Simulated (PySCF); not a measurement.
# C₃ClN₂O₃−: runs on many settings

Which settings matter for C₃ClN₂O₃− (`O=C([O-])c1noc(Cl)n1`)?

Computed with PySCF 2.14.0, with density-fitted response routines of our own, on a single molecule, in the gas phase or a continuum. Atoms count from 0, in the outputs and in this text.

### 1 Starting geometry

9 atoms, charge -1, multiplicity 1; geometry from: GFN2-xTB.

Bonds of the start (Å): O0–C1 1.22, C1–O2 1.22, C1–C3 1.60, C3–N4 1.30, N4–O5 1.39, O5–C6 1.34, C6–Cl7 1.69, C6–N8 1.28, N8–C3 1.38.

### 2 Indirect couplings: KT3/6-31G

The job: settings as JSON, then the geometry in Å.

```
{"job": {"kind": "j", "xc": "KT3", "basis": "6-31G", "scf": {"conv": 1e-08}}, "charge": -1, "multiplicity": 1}
O     -2.425463    -0.935066    -0.952726
C     -1.900324     0.058018    -0.465482
O     -2.330631     1.166930    -0.178717
C     -0.341180    -0.136321    -0.139072
N      0.320454    -1.230445    -0.353945
O      1.623105    -0.987714     0.062492
C      1.592734     0.276457     0.497823
Cl     3.023144     0.939866     1.094471
N      0.451722     0.854268     0.409978
```

Level: KT3/6-31G indirect spin-spin coupling, non-relativistic, gas phase.

Started as:

```bash
> OMP_NUM_THREADS=1 python probes_run.py task.json out
```

One launch serves the whole session: the jobs run in the order shown.

Standard output:

```text
final grid: 100984 points
cycle   1  E = -918.5633467451  dE =  2.219e+00  |g| = 1.390e+00  |ddm| = 4.211e+00
cycle   2  E = -910.4744832580  dE =  8.089e+00  |g| = 4.413e+00  |ddm| = 1.183e+01
cycle   3  E = -918.5609002071  dE = -8.086e+00  |g| = 1.207e+00  |ddm| = 1.161e+01
cycle   4  E = -918.9296762508  dE = -3.688e-01  |g| = 4.608e-01  |ddm| = 1.734e+00
cycle   5  E = -918.9309535210  dE = -1.277e-03  |g| = 4.762e-01  |ddm| = 1.055e+00
cycle   6  E = -918.9777745064  dE = -4.682e-02  |g| = 1.457e-01  |ddm| = 5.508e-01
cycle   7  E = -918.9814361470  dE = -3.662e-03  |g| = 7.702e-02  |ddm| = 2.382e-01
cycle   8  E = -918.9825749145  dE = -1.139e-03  |g| = 2.776e-02  |ddm| = 1.072e-01
cycle   9  E = -918.9827341589  dE = -1.592e-04  |g| = 8.059e-03  |ddm| = 3.494e-02
cycle  10  E = -918.9827452094  dE = -1.105e-05  |g| = 4.456e-03  |ddm| = 1.385e-02
cycle  11  E = -918.9827499400  dE = -4.731e-06  |g| = 8.452e-04  |ddm| = 4.876e-03
cycle  12  E = -918.9827500611  dE = -1.211e-07  |g| = 5.134e-04  |ddm| = 1.825e-03
cycle  13  E = -918.9827501313  dE = -7.014e-08  |g| = 7.503e-05  |ddm| = 6.990e-04
cycle  14  E = -918.9827501314  dE = -1.132e-10  |g| = 7.826e-05  |ddm| = 2.205e-04
converged SCF energy = -918.9827501314

Indirect spin-spin couplings (Hz)
  i      j    bonds     total        FC       PSO       DSO        SD
  0 O    1 C    1     23.620    16.145     8.236    -0.176    -0.584
  0 O    2 O    2     -2.654     2.501    -7.701    -0.037     2.583
  0 O    3 C    2    -12.659   -10.393    -1.644    -0.025    -0.596
  0 O    4 N    3     -0.013    -0.118    -0.108     0.010     0.202
  0 O    5 O    4      0.247    -0.016     0.191    -0.017     0.089
  0 O    6 C    4     -2.010    -2.248     0.039     0.035     0.164
  0 O    8 N    3      1.326     0.921     0.293    -0.015     0.128
  1 C    2 O    1     23.425    16.061     8.172    -0.176    -0.632
  1 C    3 C    1     37.770    37.616    -0.659     0.411     0.402
  1 C    4 N    2     -2.044    -2.104     0.040    -0.025     0.045
  1 C    5 O    3      1.144     1.165     0.044     0.025    -0.090
  1 C    6 C    3      2.328     2.297     0.038    -0.028     0.022
  1 C    8 N    2     -3.188    -3.188     0.041    -0.030    -0.012
  2 O    3 C    2    -12.367    -9.543    -1.927    -0.027    -0.870
  2 O    4 N    3      0.940     1.032    -0.164    -0.017     0.090
  2 O    5 O    4      3.459     0.879     1.604    -0.022     0.998
  2 O    6 C    4      0.356     0.254     0.041     0.025     0.036
  2 O    8 N    3     -0.177    -0.161    -0.053     0.012     0.024
  3 C    4 N    1     13.309     8.736     5.865    -0.140    -1.152
  3 C    5 O    2      3.797     1.389     2.691    -0.018    -0.265
  3 C    6 C    2    -12.209   -12.068     0.167     0.101    -0.410
  3 C    8 N    1     13.468    10.873     2.994    -0.151    -0.248
  4 N    5 O    1    -37.224   -34.972    -2.598     0.078     0.268
  4 N    6 C    2     -1.641    -1.536     0.793    -0.021    -0.877
  4 N    8 N    2     -0.994    -0.516    -0.308     0.000    -0.170
  5 O    6 C    1     51.048    44.421     7.116    -0.229    -0.260
  5 O    8 N    2     -3.239    -0.881    -2.610    -0.002     0.253
  6 C    8 N    1     10.508     7.467     4.324    -0.161    -1.122
```

Wall time 18 s (1 thread of Arm Neoverse V1, shared host); peak memory 0.39 GiB.

The basis is not made for couplings: without tight functions at the nuclei these values are rough.

Couplings of 1 Hz or more over one to four bonds, nine at most for each number, with means over like pairs (isotopes 13C, 15N, 17O):

| pair | bonds | J (Hz) | Fermi contact (Hz) | dihedral (°) |
| --- | --- | --- | --- | --- |
| O5–C6 | 1 | 51.0 | 44.4 | – |
| C1–C3 | 1 | 37.8 | 37.6 | – |
| N4–O5 | 1 | -37.2 | -35.0 | – |
| O0–C1 | 1 | 23.5 | 16.1 | – |
| C3–N8 | 1 | 13.5 | 10.9 | – |
| C3–N4 | 1 | 13.3 | 8.7 | – |
| C6–N8 | 1 | 10.5 | 7.5 | – |
| O0–C3 | 2 | -12.5 | -10.0 | – |
| C3–C6 | 2 | -12.2 | -12.1 | – |
| C3–O5 | 2 | 3.8 | 1.4 | – |
| O5–N8 | 2 | -3.2 | -0.9 | – |
| C1–N8 | 2 | -3.2 | -3.2 | – |
| O0–O2 | 2 | -2.7 | 2.5 | – |
| C1–N4 | 2 | -2.0 | -2.1 | – |
| N4–C6 | 2 | -1.6 | -1.5 | – |
| C1–C6 | 3 | 2.3 | 2.3 | 180 |
| C1–O5 | 3 | 1.1 | 1.2 | -180 |
| O0–O5 | 4 | 1.9 | 0.4 | – |

The response was solved for the nuclei of C, N, O alone, so couplings that need other nuclei can be missing.

Quadrupole couplings from the field gradients of the same density:

| atom | isotope | eQq/h (MHz) | η |
| --- | --- | --- | --- |
| Cl7 | 35Cl | -71.2 | 0.11 |
| O5 | 17O | -9.357 | 0.39 |
| O0 | 17O | 8.476 | 0.53 |
| O2 | 17O | 8.382 | 0.51 |
| N4 | 14N | 5.998 | 0.69 |
| N8 | 14N | -3.912 | 0.14 |

### 3 Nuclear shieldings: PBE0/aug-cc-pVDZ

The job, as its differences from that of step 2:

```diff
@@ -1,2 +1,2 @@
-{"job": {"kind": "j", "xc": "KT3", "basis": "6-31G", "scf": {"conv": 1e-08}}, "charge": -1, "multiplicity": 1}
+{"job": {"kind": "nmr", "xc": "PBE0", "basis": "aug-cc-pVDZ", "pop": true}, "charge": -1, "multiplicity": 1}
 O     -2.425463    -0.935066    -0.952726
```

Method: GIAO PBE0/aug-cc-pVDZ NMR shielding, non-relativistic, gas phase.

Standard output:

```text
coarse grid: 10264 points
cycle   1  E = -908.8641312777  dE =  2.062e+00  |g| = 1.155e+00  |ddm| = 6.775e+00
cycle   2  E = -903.1002172492  dE =  5.764e+00  |g| = 3.794e+00  |ddm| = 2.211e+01
cycle   3  E = -908.9551043108  dE = -5.855e+00  |g| = 8.163e-01  |ddm| = 2.140e+01
cycle   4  E = -909.1195024858  dE = -1.644e-01  |g| = 2.888e-01  |ddm| = 1.479e+00
cycle   5  E = -909.1294777062  dE = -9.975e-03  |g| = 2.334e-01  |ddm| = 8.523e-01
cycle   6  E = -909.1404968739  dE = -1.102e-02  |g| = 6.370e-02  |ddm| = 4.069e-01
cycle   7  E = -909.1412614658  dE = -7.646e-04  |g| = 2.266e-02  |ddm| = 1.215e-01
cycle   8  E = -909.1413581852  dE = -9.672e-05  |g| = 1.002e-02  |ddm| = 4.509e-02
cycle   9  E = -909.1413771970  dE = -1.901e-05  |g| = 3.327e-03  |ddm| = 1.846e-02
cycle  10  E = -909.1413793771  dE = -2.180e-06  |g| = 7.482e-04  |ddm| = 6.119e-03
final grid: 100984 points
cycle  11  E = -909.1607258431  dE = -8.874e-06  |g| = 1.135e-02  |ddm| = 1.046e-01
cycle  12  E = -909.1606665358  dE =  5.931e-05  |g| = 2.101e-02  |ddm| = 4.864e-02
cycle  13  E = -909.1607491382  dE = -8.260e-05  |g| = 2.128e-03  |ddm| = 2.986e-02
cycle  14  E = -909.1607501377  dE = -9.995e-07  |g| = 3.568e-04  |ddm| = 4.138e-03
cycle  15  E = -909.1607501603  dE = -2.262e-08  |g| = 1.580e-04  |ddm| = 8.315e-04
cycle  16  E = -909.1607501647  dE = -4.360e-09  |g| = 7.789e-05  |ddm| = 3.202e-04
cycle  17  E = -909.1607501659  dE = -1.198e-09  |g| = 2.412e-05  |ddm| = 1.373e-04
cycle  18  E = -909.1607501660  dE = -1.114e-10  |g| = 5.635e-06  |ddm| = 4.193e-05
converged SCF energy = -909.1607501660

GIAO shielding tensors (ppm)
atom      isotropic    diamagn.    paramagn.     s11        s22        s33       span
  0 O       49.561     395.930    -346.369   -122.397     35.382    235.699    358.096
  1 C       46.761     237.887    -191.127    -53.929     66.709    127.502    181.430
  2 O       33.979     396.386    -362.407   -137.102     11.381    227.657    364.760
  3 C       24.133     265.996    -241.863    -54.653     25.748    101.304    155.957
  4 N     -113.483     312.651    -426.134   -283.958    -83.874     27.382    311.340
  5 O      -41.245     397.800    -439.045   -149.778    -43.206     69.249    219.026
  6 C       35.742     267.970    -232.228    -45.752     66.626     86.353    132.105
  7 Cl     790.035    1145.560    -355.525    566.242    757.177   1046.687    480.445
  8 N        4.567     298.745    -294.178   -145.886    -31.009    190.597    336.482
```

It took 32 s on 1 thread of Arm Neoverse V1, shared host; peak memory 0.83 GiB.

Shifts follow as δ = σ(reference) − σ, with reference shieldings (ppm) from runs at the same level and on the same kind of geometry: 13C TMS 197.4, 15N NH3 271.6, 17O H2O 337.2. The references are single molecules in the gas phase, so shifts against H2O, NH3, PH3, H3PO4 or CFCl3 are not on the usual liquid scales and can be off by tens of ppm. Atoms listed in one row are averaged.

| atoms | environment | σ (ppm) | δ (ppm) |
| --- | --- | --- | --- |
| C3 | substituted aromatic carbon next to a ring nitrogen | 24.1 | 173.3 |
| C6 | aromatic carbon bearing chlorine | 35.7 | 161.7 |
| C1 | carboxylate carbon | 46.8 | 150.7 |
| O5 | aromatic ring oxygen | -41.2 | 378.5 |
| O0, O2 | carboxylate oxygen | 41.8 | 295.5 |
| N4 | pyridine-type nitrogen of an azole | -113.5 | 385.0 |
| N8 | pyridine-type nitrogen of an azole | 4.6 | 267.0 |
| Cl7 | chlorine bonded to C | 790 | – |

Charges from the same density, by scheme (e):

| atoms | IAO | Hirshfeld | ESP fit |
| --- | --- | --- | --- |
| O0, O2 | -0.63 | -0.41 | -0.72 |
| C1 | 0.52 | 0.10 | 0.67 |
| C3 | 0.13 | 0.05 | 0.62 |
| N4 | -0.15 | -0.13 | -0.44 |
| O5 | -0.20 | -0.08 | -0.18 |
| C6 | 0.26 | 0.11 | 0.58 |
| Cl7 | 0.01 | -0.02 | -0.14 |
| N8 | -0.33 | -0.21 | -0.67 |

Mulliken charges and Mayer bond orders break down with diffuse functions, so they are left out here.

With diffuse functions Mulliken charges and Mayer bond orders lose their meaning; the other schemes are steadier.

Ring of atoms C3, N4, O5, C6, N8: NICS(0) -9.2, NICS(1) -8.5, NICS(1)zz -22.5 ppm (means of both faces).

### 4 Excited states and response: OLYP/def2-SVPD

The job: settings as JSON, then the geometry in Å.

```
{"job": {"kind": "uv", "xc": "OLYP", "basis": "def2-SVPD", "nstates": 25, "ntriplets": 2, "tda": true, "scf": {"max_cycle": 79}}, "charge": -1, "multiplicity": 1}
O     -3.153102    -1.215586    -1.238544
C     -2.470421     0.075423    -0.605127
O     -3.029820     1.517009    -0.232332
C     -0.443534    -0.177217    -0.180794
N      0.416590    -1.599578    -0.460129
O      2.110036    -1.284028     0.081240
C      2.070554     0.359394     0.647170
Cl     3.930087     1.221826     1.422812
N      0.587239     1.110548     0.532971
```

Level: TDA OLYP/def2-SVPD, vertical, gas phase, core orbitals frozen in the response.

Standard output:

```text
final grid: 100984 points
cycle   1  E = -907.8120743453  dE =  5.518e-02  |g| = 1.771e+00  |ddm| = 3.712e+00
cycle   2  E = -888.3965261804  dE =  1.942e+01  |g| = 6.681e+00  |ddm| = 6.718e+00
cycle   3  E = -907.9245755354  dE = -1.953e+01  |g| = 1.502e+00  |ddm| = 6.312e+00
cycle   4  E = -907.4401076631  dE =  4.845e-01  |g| = 2.150e+00  |ddm| = 3.092e+00
cycle   5  E = -902.5102557076  dE =  4.930e+00  |g| = 3.349e+00  |ddm| = 3.747e+00
cycle   6  E = -908.5405700571  dE = -6.030e+00  |g| = 5.619e-01  |ddm| = 3.549e+00
cycle   7  E = -908.4524290048  dE =  8.814e-02  |g| = 8.087e-01  |ddm| = 1.118e+00
cycle   8  E = -907.7998367150  dE =  6.526e-01  |g| = 1.664e+00  |ddm| = 2.133e+00
cycle   9  E = -908.5999620665  dE = -8.001e-01  |g| = 3.021e-01  |ddm| = 1.832e+00
cycle  10  E = -908.5365385846  dE =  6.342e-02  |g| = 5.477e-01  |ddm| = 8.426e-01
cycle  11  E = -908.6144506815  dE = -7.791e-02  |g| = 1.867e-01  |ddm| = 6.466e-01
cycle  12  E = -908.6231220695  dE = -8.671e-03  |g| = 8.290e-02  |ddm| = 2.940e-01
cycle  13  E = -908.6246314209  dE = -1.509e-03  |g| = 3.969e-02  |ddm| = 9.515e-02
cycle  14  E = -908.6248739379  dE = -2.425e-04  |g| = 2.273e-02  |ddm| = 3.945e-02
cycle  15  E = -908.6250094503  dE = -1.355e-04  |g| = 7.025e-03  |ddm| = 2.133e-02
cycle  16  E = -908.6249952019  dE =  1.425e-05  |g| = 9.812e-03  |ddm| = 2.729e-02
cycle  17  E = -908.6250259005  dE = -3.070e-05  |g| = 3.439e-03  |ddm| = 1.624e-02
cycle  18  E = -908.6250288118  dE = -2.911e-06  |g| = 8.310e-04  |ddm| = 3.199e-03
cycle  19  E = -908.6250287746  dE =  3.720e-08  |g| = 8.366e-04  |ddm| = 1.645e-03
cycle  20  E = -908.6250262739  dE =  2.501e-06  |g| = 3.136e-03  |ddm| = 4.347e-03
cycle  21  E = -908.6250289739  dE = -2.700e-06  |g| = 2.121e-04  |ddm| = 3.411e-03
cycle  22  E = -908.6250289788  dE = -4.972e-09  |g| = 1.808e-04  |ddm| = 2.895e-04
cycle  23  E = -908.6250289468  dE =  3.199e-08  |g| = 3.930e-04  |ddm| = 4.405e-04
cycle  24  E = -908.6250289810  dE = -3.417e-08  |g| = 1.367e-04  |ddm| = 3.598e-04
cycle  25  E = -908.6250289867  dE = -5.643e-09  |g| = 1.040e-05  |ddm| = 1.659e-04
cycle  26  E = -908.6250289863  dE =  3.761e-10  |g| = 3.494e-05  |ddm| = 5.779e-05
cycle  27  E = -908.6250289865  dE = -2.346e-10  |g| = 2.633e-05  |ddm| = 6.621e-05
converged SCF energy = -908.6250289865

Static polarisability (au): isotropic 169.708, principal 62.356 125.893 320.874

Singlet excitations
state   eV       nm        f      main configurations
  1   0.5997   2067.4   0.00014   H->L 0.94
  2   0.8296   1494.5   0.00000   H-1->L 1.00
  3   1.3290    932.9   0.00022   H-3->L 0.98
  4   1.5544    797.6   0.09302   H-2->L 0.80
  5   1.8406    673.6   0.00002   H->L+1 0.92
  6   1.8659    664.5   0.00019   H-4->L 0.92
  7   2.1662    572.4   0.00038   H-1->L+1 0.87, H->L+2 0.10
  8   2.2893    541.6   0.00002   H-2->L+1 0.98
  9   2.2933    540.6   0.00241   H->L+2 0.80
 10   2.4452    507.1   0.01051   H-5->L 0.89
 11   2.4777    500.4   0.00002   H-1->L+2 0.93
 12   2.5015    495.6   0.00010   H-6->L 0.97
 13   2.5713    482.2   0.00000   H->L+3 0.91
 14   2.9499    420.3   0.09514   H-2->L+2 0.66, H-2->L+4 0.12
 15   2.9640    418.3   0.00010   H-3->L+2 0.69, H-2->L+3 0.29
 16   3.0279    409.5   0.00033   H-2->L+3 0.69, H-3->L+2 0.28
 17   3.1322    395.8   0.00212   H-1->L+3 0.39, H->L+4 0.16, H-7->L 0.14
 18   3.1544    393.1   0.00134   H-7->L 0.45, H-1->L+3 0.17
 19   3.1905    388.6   0.00010   H-8->L 0.97
 20   3.2197    385.1   0.00162   H->L+4 0.75, H-1->L+3 0.14
 21   3.2554    380.9   0.00341   H-7->L 0.38, H-3->L+3 0.29, H-4->L+1 0.14
 22   3.4405    360.4   0.00289   H-9->L 0.33, H-3->L+1 0.23, H-4->L+1 0.14
 23   3.4724    357.1   0.00060   H-4->L+2 0.88, H-1->L+4 0.08
 24   3.4820    356.1   0.00012   H-1->L+4 0.91, H-4->L+2 0.08
 25   3.6793    337.0   0.00048   H-5->L+1 0.94

Triplet excitations (Tamm-Dancoff, eV): 0.4458 0.7567
```

Run time: 55 s. Hardware: 1 thread of Arm Neoverse V1, shared host; peak memory 0.62 GiB.

It converged, yet the result is unsound: all coordinates were scaled by 1.3. Its HOMO lies at -2.61 eV, against -2.38 eV in step 3 (PBE0/aug-cc-pVDZ), a different level, so the two don't compare directly.

### 5 J couplings: PBE/pcseg-1 in chloroform

The job: settings as JSON, then the geometry in Å.

```
{"job": {"kind": "j", "xc": "PBE", "basis": "pcseg-1", "solvent": "chloroform", "scf": {"conv": 1e-07, "aux": "def2-qzvpp-jkfit"}}, "charge": -1, "multiplicity": 1}
O     -2.425463    -0.935066    -0.952726
C     -1.900324     0.058018    -0.465482
O     -2.330631     1.166930    -0.178717
C     -0.341180    -0.136321    -0.139072
N      0.320454    -1.230445    -0.353945
O      1.623105    -0.987714     0.062492
C      1.592734     0.276457     0.497823
Cl     3.023144     0.939866     1.094471
N      0.451722     0.854268     0.409978
```

Method: PBE/pcseg-1 indirect spin-spin coupling, non-relativistic, IEF-PCM chloroform.

Standard output:

```text
final grid: 100984 points
cycle   1  E = -908.7741734786  dE =  1.781e+00  |g| = 1.175e+00  |ddm| = 3.922e+00
cycle   2  E = -903.1551117930  dE =  5.619e+00  |g| = 3.888e+00  |ddm| = 9.739e+00
cycle   3  E = -908.8411116317  dE = -5.686e+00  |g| = 8.748e-01  |ddm| = 9.563e+00
cycle   4  E = -909.0106396564  dE = -1.695e-01  |g| = 3.815e-01  |ddm| = 1.024e+00
cycle   5  E = -909.0143429563  dE = -3.703e-03  |g| = 3.606e-01  |ddm| = 5.941e-01
cycle   6  E = -909.0403355570  dE = -2.599e-02  |g| = 1.040e-01  |ddm| = 3.409e-01
cycle   7  E = -909.0425638205  dE = -2.228e-03  |g| = 3.605e-02  |ddm| = 1.422e-01
cycle   8  E = -909.0427858036  dE = -2.220e-04  |g| = 1.824e-02  |ddm| = 4.550e-02
cycle   9  E = -909.0428433375  dE = -5.753e-05  |g| = 7.667e-03  |ddm| = 2.237e-02
cycle  10  E = -909.0428541032  dE = -1.077e-05  |g| = 2.521e-03  |ddm| = 8.441e-03
cycle  11  E = -909.0428552742  dE = -1.171e-06  |g| = 1.069e-03  |ddm| = 2.953e-03
cycle  12  E = -909.0428555010  dE = -2.267e-07  |g| = 2.347e-04  |ddm| = 9.715e-04
cycle  13  E = -909.0428555030  dE = -2.027e-09  |g| = 2.273e-04  |ddm| = 3.729e-04
converged SCF energy = -909.0428555030

Indirect spin-spin couplings (Hz)
  i      j    bonds     total        FC       PSO       DSO        SD
  0 O    1 C    1      8.762     0.327     9.130    -0.144    -0.550
  0 O    2 O    2     -3.918     1.297    -6.882    -0.045     1.713
  0 O    3 C    2    -14.974   -13.102    -1.306    -0.022    -0.545
  0 O    4 N    3      0.165    -0.010    -0.041     0.010     0.207
  0 O    5 O    4      0.320     0.020     0.235    -0.018     0.084
  0 O    6 C    4     -1.106    -1.217    -0.000     0.037     0.074
  0 O    8 N    3      1.273     0.782     0.374    -0.017     0.134
  1 C    2 O    1      8.444     0.143     9.050    -0.143    -0.605
  1 C    3 C    1     60.895    60.747    -0.871     0.424     0.595
  1 C    4 N    2     -5.125    -5.167     0.027    -0.025     0.039
  1 C    5 O    3     -0.031     0.128    -0.042     0.027    -0.144
  1 C    6 C    3      3.705     3.654     0.058    -0.029     0.022
  1 C    8 N    2     -4.992    -4.977     0.039    -0.030    -0.024
  2 O    3 C    2    -15.206   -12.928    -1.523    -0.024    -0.731
  2 O    4 N    3      1.144     0.877     0.148    -0.019     0.138
  2 O    5 O    4      2.444     0.428     1.321    -0.024     0.717
  2 O    8 N    3     -0.046    -0.038    -0.054     0.012     0.033
  3 C    4 N    1      2.934    -2.598     6.766    -0.124    -1.109
  3 C    5 O    2      3.437     1.499     2.364    -0.005    -0.422
  3 C    6 C    2     -2.985    -2.850     0.091     0.088    -0.314
  3 C    8 N    1      5.120     2.006     3.475    -0.141    -0.220
  4 N    5 O    1    -37.418   -35.228    -2.670     0.069     0.411
  4 N    6 C    2     -0.163    -0.189     0.809    -0.013    -0.769
  4 N    8 N    2     -0.748    -0.219    -0.399    -0.004    -0.126
  5 O    6 C    1     40.458    32.898     8.172    -0.207    -0.405
  5 O    8 N    2     -3.105    -0.985    -2.293    -0.008     0.181
  6 C    8 N    1     -4.268    -8.013     4.931    -0.147    -1.039
```

Run time: 20 s. Hardware: 1 thread of Arm Neoverse V1, shared host; peak memory 0.62 GiB.

The basis is not made for couplings: without tight functions at the nuclei these values are rough.

This run: J(C1,C3) 60.9 Hz, J(O5,C6) 40.5 Hz, J(N4,O5) -37.4 Hz (means over like pairs).

(Part 1 of 2 ends here.)
